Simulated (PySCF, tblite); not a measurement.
# C₅H₁₁F₂NO₂, a complex of two parts: infrared bands, interaction energy, NMR shifts and core binding energies, part 3 of 3

tblite 0.8.0 and PySCF 2.14.0. Atoms count from 0, parts from 1. Earlier steps stand in the parts before.

### 7 Counterpoise and decomposition: MP2/3-21G

What the job is given:

```
{"job": {"kind": "inter", "xc": "MP2", "basis": "3-21G", "scf": {"conv": 1e-08, "level_shift": 0.3}}, "charge": 0, "multiplicity": 1, "parts": [{"atoms": "0-11", "charge": 0, "multiplicity": 1}, {"atoms": "12-20", "charge": 0, "multiplicity": 1}]}
C      2.045194    -0.193629    -0.061812
N      0.671621     0.243389    -0.022518
C     -0.340850    -0.614891     0.101168
O     -0.259943    -1.821170     0.184542
C     -1.719825     0.086088     0.130108
F     -1.776929     1.004975     1.127414
F     -1.930851     0.777312    -1.019691
H      2.609762     0.266330     0.750300
H      2.060339    -1.276295     0.052683
H      2.502098     0.077984    -1.014661
H      0.502967     1.244504    -0.085730
H     -2.537544    -0.634079     0.264885
C     -0.512428     3.950809    -0.432709
O      0.615801     3.136043    -0.214746
C      1.828174     3.841330    -0.312289
H     -0.560932     4.756095     0.307887
H     -0.489179     4.389574    -1.436203
H     -1.387939     3.315087    -0.334751
H      1.875491     4.645604     0.430565
H      2.629294     3.128565    -0.126854
H      1.949952     4.277351    -1.310593
```

Method: MP2/3-21G interaction energy, counterpoise and uncorrected, gas phase.

What it wrote:

```text
part 1, own basis, geometry of the cluster
final grid: 105896 points
cycle   1  E = -441.9479056922  dE =  1.480e+00  |g| = 1.135e+00  |ddm| = 3.355e+00
cycle   2  E = -442.2164790097  dE = -2.686e-01  |g| = 5.087e-01  |ddm| = 1.466e+00
cycle   3  E = -442.2572950487  dE = -4.082e-02  |g| = 1.020e-01  |ddm| = 3.515e-01
cycle   4  E = -442.2610060640  dE = -3.711e-03  |g| = 3.731e-02  |ddm| = 1.592e-01
cycle   5  E = -442.2618933971  dE = -8.873e-04  |g| = 1.722e-02  |ddm| = 9.254e-02
cycle   6  E = -442.2621631139  dE = -2.697e-04  |g| = 9.685e-03  |ddm| = 5.237e-02
cycle   7  E = -442.2622461559  dE = -8.304e-05  |g| = 4.289e-03  |ddm| = 3.161e-02
cycle   8  E = -442.2622676744  dE = -2.152e-05  |g| = 1.732e-03  |ddm| = 1.659e-02
cycle   9  E = -442.2622714416  dE = -3.767e-06  |g| = 7.741e-04  |ddm| = 6.315e-03
cycle  10  E = -442.2622720567  dE = -6.151e-07  |g| = 3.304e-04  |ddm| = 2.401e-03
cycle  11  E = -442.2622721498  dE = -9.308e-08  |g| = 1.413e-04  |ddm| = 9.084e-04
cycle  12  E = -442.2622721633  dE = -1.354e-08  |g| = 5.328e-05  |ddm| = 3.212e-04
cycle  13  E = -442.2622721652  dE = -1.925e-09  |g| = 1.917e-05  |ddm| = 1.120e-04
level shift removed, Fock matrix diagonalised once more
converged SCF energy = -442.2622721652

part 2, own basis, geometry of the cluster
final grid: 65856 points
cycle   1  E = -153.1308790755  dE =  3.113e-01  |g| = 5.630e-01  |ddm| = 2.451e+00
cycle   2  E = -153.2045065670  dE = -7.363e-02  |g| = 1.958e-01  |ddm| = 5.085e-01
cycle   3  E = -153.2110379226  dE = -6.531e-03  |g| = 4.018e-02  |ddm| = 1.136e-01
cycle   4  E = -153.2115305363  dE = -4.926e-04  |g| = 1.111e-02  |ddm| = 3.917e-02
cycle   5  E = -153.2115824451  dE = -5.191e-05  |g| = 3.468e-03  |ddm| = 1.582e-02
cycle   6  E = -153.2115898799  dE = -7.435e-06  |g| = 1.125e-03  |ddm| = 8.272e-03
cycle   7  E = -153.2115908303  dE = -9.504e-07  |g| = 3.272e-04  |ddm| = 3.534e-03
cycle   8  E = -153.2115909188  dE = -8.845e-08  |g| = 1.019e-04  |ddm| = 1.168e-03
cycle   9  E = -153.2115909274  dE = -8.614e-09  |g| = 3.033e-05  |ddm| = 3.840e-04
level shift removed, Fock matrix diagonalised once more
converged SCF energy = -153.2115909274

part 1, own basis, relaxed alone
final grid: 105896 points
cycle   1  E = -441.9497515627  dE =  1.489e+00  |g| = 1.133e+00  |ddm| = 3.355e+00
cycle   2  E = -442.2175608721  dE = -2.678e-01  |g| = 5.059e-01  |ddm| = 1.450e+00
cycle   3  E = -442.2579147818  dE = -4.035e-02  |g| = 1.014e-01  |ddm| = 3.481e-01
cycle   4  E = -442.2615978406  dE = -3.683e-03  |g| = 3.724e-02  |ddm| = 1.577e-01
cycle   5  E = -442.2624834905  dE = -8.856e-04  |g| = 1.722e-02  |ddm| = 9.183e-02
cycle   6  E = -442.2627538456  dE = -2.704e-04  |g| = 9.674e-03  |ddm| = 5.219e-02
cycle   7  E = -442.2628367738  dE = -8.293e-05  |g| = 4.267e-03  |ddm| = 3.144e-02
cycle   8  E = -442.2628581558  dE = -2.138e-05  |g| = 1.725e-03  |ddm| = 1.647e-02
cycle   9  E = -442.2628618704  dE = -3.715e-06  |g| = 7.705e-04  |ddm| = 6.239e-03
cycle  10  E = -442.2628624781  dE = -6.077e-07  |g| = 3.293e-04  |ddm| = 2.377e-03
cycle  11  E = -442.2628625705  dE = -9.240e-08  |g| = 1.413e-04  |ddm| = 8.999e-04
cycle  12  E = -442.2628625841  dE = -1.354e-08  |g| = 5.324e-05  |ddm| = 3.183e-04
cycle  13  E = -442.2628625860  dE = -1.941e-09  |g| = 1.919e-05  |ddm| = 1.115e-04
level shift removed, Fock matrix diagonalised once more
converged SCF energy = -442.2628625860

part 2, own basis, relaxed alone
final grid: 65856 points
cycle   1  E = -153.1310172746  dE =  3.186e-01  |g| = 5.610e-01  |ddm| = 2.453e+00
cycle   2  E = -153.2042417659  dE = -7.322e-02  |g| = 1.941e-01  |ddm| = 5.068e-01
cycle   3  E = -153.2106778026  dE = -6.436e-03  |g| = 3.999e-02  |ddm| = 1.132e-01
cycle   4  E = -153.2111656260  dE = -4.878e-04  |g| = 1.108e-02  |ddm| = 3.899e-02
cycle   5  E = -153.2112171375  dE = -5.151e-05  |g| = 3.449e-03  |ddm| = 1.576e-02
cycle   6  E = -153.2112244742  dE = -7.337e-06  |g| = 1.115e-03  |ddm| = 8.210e-03
cycle   7  E = -153.2112254043  dE = -9.302e-07  |g| = 3.224e-04  |ddm| = 3.491e-03
cycle   8  E = -153.2112254896  dE = -8.524e-08  |g| = 9.974e-05  |ddm| = 1.146e-03
cycle   9  E = -153.2112254978  dE = -8.178e-09  |g| = 2.954e-05  |ddm| = 3.747e-04
level shift removed, Fock matrix diagonalised once more
converged SCF energy = -153.2112254978

cluster
final grid: 17656 points
cycle   1  E = -595.4908548032  dE = -1.138e-02  |g| = 6.366e-02  |ddm| = 3.399e-01
cycle   2  E = -595.4930710482  dE = -2.216e-03  |g| = 3.068e-02  |ddm| = 1.417e-01
cycle   3  E = -595.4937437675  dE = -6.727e-04  |g| = 1.043e-02  |ddm| = 9.244e-02
cycle   4  E = -595.4938223637  dE = -7.860e-05  |g| = 3.884e-03  |ddm| = 2.994e-02
cycle   5  E = -595.4938338688  dE = -1.151e-05  |g| = 1.360e-03  |ddm| = 1.072e-02
cycle   6  E = -595.4938356473  dE = -1.779e-06  |g| = 5.681e-04  |ddm| = 4.172e-03
cycle   7  E = -595.4938359701  dE = -3.228e-07  |g| = 2.618e-04  |ddm| = 1.600e-03
cycle   8  E = -595.4938360479  dE = -7.787e-08  |g| = 1.107e-04  |ddm| = 8.382e-04
cycle   9  E = -595.4938360639  dE = -1.591e-08  |g| = 5.035e-05  |ddm| = 3.979e-04
cycle  10  E = -595.4938360667  dE = -2.856e-09  |g| = 2.244e-05  |ddm| = 1.659e-04
level shift removed, Fock matrix diagonalised once more
converged SCF energy = -595.4938360667

part 1 in the basis of the cluster
final grid: 17656 points
cycle   1  E = -442.2658465639  dE = -3.567e-03  |g| = 3.003e-02  |ddm| = 1.896e-01
cycle   2  E = -442.2662638283  dE = -4.173e-04  |g| = 1.105e-02  |ddm| = 6.032e-02
cycle   3  E = -442.2663340624  dE = -7.023e-05  |g| = 2.968e-03  |ddm| = 2.643e-02
cycle   4  E = -442.2663398223  dE = -5.760e-06  |g| = 8.309e-04  |ddm| = 6.763e-03
cycle   5  E = -442.2663402811  dE = -4.589e-07  |g| = 2.583e-04  |ddm| = 1.714e-03
cycle   6  E = -442.2663403296  dE = -4.845e-08  |g| = 8.469e-05  |ddm| = 5.113e-04
cycle   7  E = -442.2663403354  dE = -5.788e-09  |g| = 3.209e-05  |ddm| = 1.800e-04
level shift removed, Fock matrix diagonalised once more
converged SCF energy = -442.2663403354

part 2 in the basis of the cluster
final grid: 17656 points
cycle   1  E = -153.2158444607  dE = -4.243e-03  |g| = 3.876e-02  |ddm| = 1.624e-01
cycle   2  E = -153.2166609011  dE = -8.164e-04  |g| = 1.786e-02  |ddm| = 6.350e-02
cycle   3  E = -153.2168922369  dE = -2.313e-04  |g| = 5.735e-03  |ddm| = 3.879e-02
cycle   4  E = -153.2169188405  dE = -2.660e-05  |g| = 2.047e-03  |ddm| = 1.202e-02
cycle   5  E = -153.2169219006  dE = -3.060e-06  |g| = 6.698e-04  |ddm| = 3.652e-03
cycle   6  E = -153.2169223106  dE = -4.100e-07  |g| = 2.344e-04  |ddm| = 1.375e-03
cycle   7  E = -153.2169223630  dE = -5.246e-08  |g| = 7.855e-05  |ddm| = 5.252e-04
cycle   8  E = -153.2169223691  dE = -6.098e-09  |g| = 2.582e-05  |ddm| = 1.895e-04
level shift removed, Fock matrix diagonalised once more
converged SCF energy = -153.2169223691

Interaction energy (kcal/mol)
  counterpoise       -6.599
  uncorrected       -15.255
  dispersion part     0.000
  deformation        -0.131
  binding            -6.730

Decomposition of the uncorrected value (kcal/mol)
  electrostatic      -9.551
  Pauli               6.042
  orbital            -9.013
  dispersion          0.000
  correlation        -2.732

Charge of each part in the cluster: -0.018 0.018
```

Run time: 7.3 s. Hardware: 1 thread of Intel Xeon Platinum 8488C, shared host; peak memory 0.5 GiB.

Counterpoise interaction energy: -6.60 kcal/mol.

### 8 Shielding tensors: B97-2/pcSseg-1

The job, as its differences from that of step 7:

```diff
@@ -1,2 +1,2 @@
-{"job": {"kind": "inter", "xc": "MP2", "basis": "3-21G", "scf": {"conv": 1e-08, "level_shift": 0.3}}, "charge": 0, "multiplicity": 1, "parts": [{"atoms": "0-11", "charge": 0, "multiplicity": 1}, {"atoms": "12-20", "charge": 0, "multiplicity": 1}]}
+{"job": {"kind": "nmr", "xc": "B97-2", "basis": "pcSseg-1", "pop": false}, "charge": 0, "multiplicity": 1, "parts": [{"atoms": "0-11", "charge": 0, "multiplicity": 1}, {"atoms": "12-20", "charge": 0, "multiplicity": 1}]}
 C      2.045194    -0.193629    -0.061812
```

With the program's defaults for keys left out, this is: GIAO B97-2/pcSseg-1 NMR shielding, non-relativistic, gas phase.

What it wrote:

```text
coarse grid: 17656 points
cycle   1  E = -601.4453334524  dE =  1.288e+00  |g| = 1.175e+00  |ddm| = 3.804e+00
cycle   2  E = -600.7022993168  dE =  7.430e-01  |g| = 2.289e+00  |ddm| = 2.603e+00
cycle   3  E = -601.6678041506  dE = -9.655e-01  |g| = 3.596e-01  |ddm| = 2.052e+00
cycle   4  E = -601.6902668995  dE = -2.246e-02  |g| = 1.348e-01  |ddm| = 3.448e-01
cycle   5  E = -601.6934120042  dE = -3.145e-03  |g| = 2.747e-02  |ddm| = 9.782e-02
cycle   6  E = -601.6935671571  dE = -1.552e-04  |g| = 8.537e-03  |ddm| = 2.451e-02
cycle   7  E = -601.6935809897  dE = -1.383e-05  |g| = 2.199e-03  |ddm| = 5.486e-03
cycle   8  E = -601.6935818151  dE = -8.254e-07  |g| = 6.557e-04  |ddm| = 1.850e-03
final grid: 171752 points
cycle   9  E = -601.7738138708  dE = -9.616e-05  |g| = 1.102e-02  |ddm| = 3.438e-02
cycle  10  E = -601.7737874700  dE =  2.640e-05  |g| = 1.662e-02  |ddm| = 1.558e-02
cycle  11  E = -601.7738307579  dE = -4.329e-05  |g| = 2.324e-03  |ddm| = 1.105e-02
cycle  12  E = -601.7738317494  dE = -9.915e-07  |g| = 5.439e-04  |ddm| = 1.898e-03
cycle  13  E = -601.7738317968  dE = -4.740e-08  |g| = 1.829e-04  |ddm| = 4.521e-04
cycle  14  E = -601.7738318033  dE = -6.446e-09  |g| = 4.043e-05  |ddm| = 1.620e-04
cycle  15  E = -601.7738318036  dE = -2.683e-10  |g| = 1.199e-05  |ddm| = 3.184e-05
converged SCF energy = -601.7738318036

GIAO shielding tensors (ppm)
atom      isotropic    diamagn.    paramagn.     s11        s22        s33       span
  0 C      159.830     246.245     -86.415    133.333    161.290    184.866     51.533
  1 N      148.327     333.975    -185.648     50.471    189.280    205.231    154.760
  2 C       24.011     251.080    -227.069    -64.919     47.461     89.491    154.409
  3 O      -45.319     402.417    -447.737   -324.272   -162.699    351.014    675.286
  4 C       68.248     242.407    -174.160     58.453     65.339     80.951     22.498
  5 F      310.537     476.035    -165.498    207.394    344.455    379.762    172.368
  6 F      310.661     475.950    -165.289    205.982    344.838    381.161    175.179
  7 H       29.374      30.562      -1.188     24.495     27.726     35.901     11.405
  8 H       27.640      30.557      -2.917     22.968     27.599     32.353      9.385
  9 H       29.350      30.652      -1.302     24.473     27.601     35.975     11.502
 10 H       23.993      37.975     -13.982     12.846     23.586     35.547     22.701
 11 H       25.801      28.283      -2.481     23.574     24.094     29.736      6.162
 12 C      124.406     242.576    -118.170     95.144     96.726    181.347     86.203
 13 O      331.106     408.679     -77.574    304.361    323.565    365.391     61.030
 14 C      124.259     240.831    -116.571     94.343     96.236    182.199     87.856
 15 H       28.610      27.877       0.733     25.469     25.891     34.469      9.000
 16 H       28.632      28.581       0.051     25.515     26.004     34.375      8.860
 17 H       27.554      31.782      -4.228     22.386     28.158     32.117      9.732
 18 H       28.438      26.834       1.604     24.958     25.859     34.496      9.538
 19 H       27.894      30.627      -2.733     23.092     27.129     33.460     10.368
 20 H       28.464      27.472       0.992     25.018     25.949     34.427      9.409

== part 1 alone, relaxed ==
coarse grid: 10680 points
cycle   1  E = -446.5479615255  dE =  1.127e+00  |g| = 1.084e+00  |ddm| = 2.995e+00
cycle   2  E = -445.8015647824  dE =  7.464e-01  |g| = 2.236e+00  |ddm| = 2.479e+00
cycle   3  E = -446.7410415638  dE = -9.395e-01  |g| = 3.141e-01  |ddm| = 1.986e+00
cycle   4  E = -446.7570604837  dE = -1.602e-02  |g| = 1.272e-01  |ddm| = 2.860e-01
cycle   5  E = -446.7597947663  dE = -2.734e-03  |g| = 2.361e-02  |ddm| = 8.522e-02
cycle   6  E = -446.7599078389  dE = -1.131e-04  |g| = 8.254e-03  |ddm| = 2.130e-02
cycle   7  E = -446.7599210343  dE = -1.320e-05  |g| = 2.114e-03  |ddm| = 5.285e-03
cycle   8  E = -446.7599218302  dE = -7.959e-07  |g| = 5.769e-04  |ddm| = 1.812e-03
final grid: 105896 points
cycle   9  E = -446.8122341706  dE = -5.904e-05  |g| = 9.812e-03  |ddm| = 2.528e-02
cycle  10  E = -446.8122179836  dE =  1.619e-05  |g| = 1.397e-02  |ddm| = 1.306e-02
cycle  11  E = -446.8122463204  dE = -2.834e-05  |g| = 2.057e-03  |ddm| = 9.212e-03
cycle  12  E = -446.8122471190  dE = -7.986e-07  |g| = 4.572e-04  |ddm| = 1.665e-03
cycle  13  E = -446.8122471524  dE = -3.343e-08  |g| = 1.230e-04  |ddm| = 3.113e-04
cycle  14  E = -446.8122471555  dE = -3.118e-09  |g| = 3.240e-05  |ddm| = 1.104e-04
cycle  15  E = -446.8122471557  dE = -1.878e-10  |g| = 1.018e-05  |ddm| = 2.551e-05
converged SCF energy = -446.8122471557

GIAO shielding tensors (ppm)
atom      isotropic    diamagn.    paramagn.     s11        s22        s33       span
  0 C      159.649     244.430     -84.782    131.667    161.715    185.564     53.897
  1 N      152.091     329.247    -177.156     60.138    185.675    210.459    150.321
  2 C       24.335     249.237    -224.901    -65.023     47.182     90.848    155.871
  3 O      -52.063     401.074    -453.138   -339.661   -172.899    356.370    696.031
  4 C       68.875     238.919    -170.044     57.359     68.072     81.193     23.834
  5 F      310.845     473.711    -162.866    212.094    345.076    375.365    163.271
  6 F      310.820     473.712    -162.892    212.036    345.099    375.325    163.289
  7 H       29.206      28.444       0.762     23.825     27.504     36.290     12.465
  8 H       27.544      29.178      -1.634     23.212     27.563     31.856      8.644
  9 H       29.203      28.444       0.760     23.810     27.495     36.305     12.495
 10 H       26.698      35.090      -8.392     19.934     29.889     30.270     10.336
 11 H       25.784      26.475      -0.691     23.816     24.364     29.172      5.356

== part 2 alone, relaxed ==
coarse grid: 6984 points
cycle   1  E = -154.8715118111  dE =  1.582e-01  |g| = 5.251e-01  |ddm| = 2.326e+00
cycle   2  E = -154.8062493344  dE =  6.526e-02  |g| = 7.956e-01  |ddm| = 1.069e+00
cycle   3  E = -154.9235978822  dE = -1.173e-01  |g| = 5.240e-02  |ddm| = 6.931e-01
cycle   4  E = -154.9240445904  dE = -4.467e-04  |g| = 1.978e-02  |ddm| = 3.764e-02
cycle   5  E = -154.9241367346  dE = -9.214e-05  |g| = 4.482e-03  |ddm| = 1.653e-02
cycle   6  E = -154.9241410790  dE = -4.344e-06  |g| = 3.097e-04  |ddm| = 3.248e-03
final grid: 65856 points
cycle   7  E = -154.9516187561  dE = -2.687e-05  |g| = 5.371e-03  |ddm| = 1.446e-02
cycle   8  E = -154.9516126163  dE =  6.140e-06  |g| = 8.053e-03  |ddm| = 6.865e-03
cycle   9  E = -154.9516235160  dE = -1.090e-05  |g| = 3.130e-04  |ddm| = 4.506e-03
cycle  10  E = -154.9516235349  dE = -1.889e-08  |g| = 1.401e-04  |ddm| = 3.970e-04
cycle  11  E = -154.9516235398  dE = -4.896e-09  |g| = 1.910e-05  |ddm| = 1.226e-04
cycle  12  E = -154.9516235398  dE = -8.180e-11  |g| = 2.555e-06  |ddm| = 1.617e-05
converged SCF energy = -154.9516235398

GIAO shielding tensors (ppm)
atom      isotropic    diamagn.    paramagn.     s11        s22        s33       span
  0 C      123.879     245.368    -121.489     93.932     96.195    181.509     87.577
  1 O      329.049     394.057     -65.008    306.559    321.519    359.069     52.509
  2 C      123.879     245.375    -121.497     93.982     96.158    181.496     87.513
  3 H       28.658      30.048      -1.390     25.279     26.714     33.981      8.702
  4 H       28.660      30.048      -1.388     25.275     26.719     33.986      8.711
  5 H       27.983      29.083      -1.100     24.383     25.782     33.786      9.403
  6 H       28.657      30.050      -1.393     25.273     26.711     33.987      8.714
  7 H       27.984      29.084      -1.100     24.388     25.783     33.782      9.395
  8 H       28.659      30.049      -1.391     25.281     26.713     33.982      8.701
```

Wall time 57 s (1 thread of Intel Xeon Platinum 8488C, shared host); peak memory 1 GiB.

In short: δ C2 162.2, C4 117.9, C14 61.9, C12 61.8, H10 7.83, H11 6.02 ppm.

### 9 Nuclear shieldings: B3LPY/STO-3G

The job, as its differences from that of step 8:

```diff
@@ -1,2 +1,2 @@
-{"job": {"kind": "nmr", "xc": "B97-2", "basis": "pcSseg-1", "pop": false}, "charge": 0, "multiplicity": 1, "parts": [{"atoms": "0-11", "charge": 0, "multiplicity": 1}, {"atoms": "12-20", "charge": 0, "multiplicity": 1}]}
+{"job": {"kind": "nmr", "xc": "B3LPY", "basis": "STO-3G", "pop": true, "scf": {"guess": "1e", "max_cycle": 74}}, "charge": 0, "multiplicity": 1, "parts": [{"atoms": "0-11", "charge": 0, "multiplicity": 1}, {"atoms": "12-20", "charge": 0, "multiplicity": 1}]}
 C      2.045194    -0.193629    -0.061812
```

Level: B3LPY/STO-3G.

What it wrote:

```text
KeyError: "LibXCFunctional: name 'B3LPY' not found."
```

It took 0.32 s on 1 thread of Intel Xeon Platinum 8488C, shared host; peak memory 0.46 GiB.

Why it failed: No functional is called B3LPY: the name is misspelt. The remedy is to type the name correctly.

### 10 Side by side

Energies in kcal/mol, with wall time:

```tsv
run	counterpoise	BSSE	electrostatic	Pauli	orbital	dispersion	correlation	time
PBE0-D3(BJ)/def2-SVP	-7.76	3.19	-8.74	6.50	-6.74	-1.97	–	50 s
MP2/3-21G	-6.60	8.66	-9.55	6.04	-9.01	–	-2.73	7.3 s
```

### 11 Comparing the runs: NMR shifts

Shifts (ppm) of some atoms, chosen among heavy atoms and hydrogens apart, with basis size and wall time:

```tsv
run	C2	C4	H10	H19	N1	O3	O13	functions	time
PBE0/pcSseg-1	165.3	119.4	7.79	3.96	119.2	389.9	0.4	225	63 s
B97-2/pcSseg-1	162.2	117.9	7.83	3.93	116.7	378.5	2.1	225	57 s
```

### 12 What came out

This closing draws on all 3 parts.

```
                                                    quantity                                                                 value
                                   binding energy (GFN2-xTB)                                                        -6.57 kcal/mol
                   strongest single infrared mode (GFN2-xTB)                                                             1782 cm⁻¹
     interaction energy, counterpoise (PBE0-D3(BJ)/def2-SVP)                                                        -7.76 kcal/mol
                                         superposition error                                                         3.19 kcal/mol
                           binding energy (with deformation)                                                        -7.34 kcal/mol
             ΔG of binding, 298 K, 1 atm (xTB thermal terms)                                                         +5.1 kcal/mol
                      13C shifts against TMS (PBE0/pcSseg-1)                                    165.3, 119.4, 62.5, 62.4, 25.9 ppm
                       1H shifts against TMS (PBE0/pcSseg-1)  7.79, 6.02, 4.28, 4.19, 3.96, 3.39, 3.36, 3.21, 3.19, 2.47, 2.44 ppm
                      15N shifts against NH3 (PBE0/pcSseg-1)                                                             119.2 ppm
                      17O shifts against H2O (PBE0/pcSseg-1)                                                        389.9, 0.4 ppm
                    19F shifts against CFCl3 (PBE0/pcSseg-1)                                                    -139.0, -139.1 ppm
                             largest proton shift on binding                                                        H10, +2.66 ppm
                            N1s binding energies, SCAN/pcX-2                                                          N1 405.58 eV
O1s binding energies, SCAN/pcX-2 (standing for 1 of 2 atoms)                                                         O13 538.99 eV
 range of the interaction energy over the runs of this table                                               -7.76 to -6.60 kcal/mol
                                    range of the shift of O3                                                    378.5 to 389.9 ppm
                                                        runs                     8, of which 1 failed and 0 ended on unsound input
```

What this shows: At its xTB geometry the search ends with the contact H10···O13 (hydrogen bond, 1.90 Å); 4 starts can't prove it the lowest minimum. At GFN2-xTB the lowest mode is imaginary (57i cm⁻¹), so the geometry is not a minimum there. The attractive terms split as electrostatic 50 %, orbital 39 %, dispersion 11 %, against 6.50 kcal/mol of Pauli repulsion. The terms sum to the uncorrected energy, so the orbital term holds the superposition error. The superposition error is 41 % of the corrected value, so this basis is small for the task. With harmonic xTB thermal terms the free energy of binding in the gas phase is about +5.1 kcal/mol; soft modes make that rough, and the xTB geometry has an imaginary mode. The geometry is that of tight binding, not a minimum at this level, so the binding values are rough. On binding (GIAO PBE0/pcSseg-1 NMR shielding, non-relativistic, gas phase), H10 moves most among the protons, 2.66 ppm downfield. The interaction energy runs from -7.76 (PBE0-D3(BJ)/def2-SVP) to -6.60 kcal/mol (MP2/3-21G). A small split-valence basis is among them.
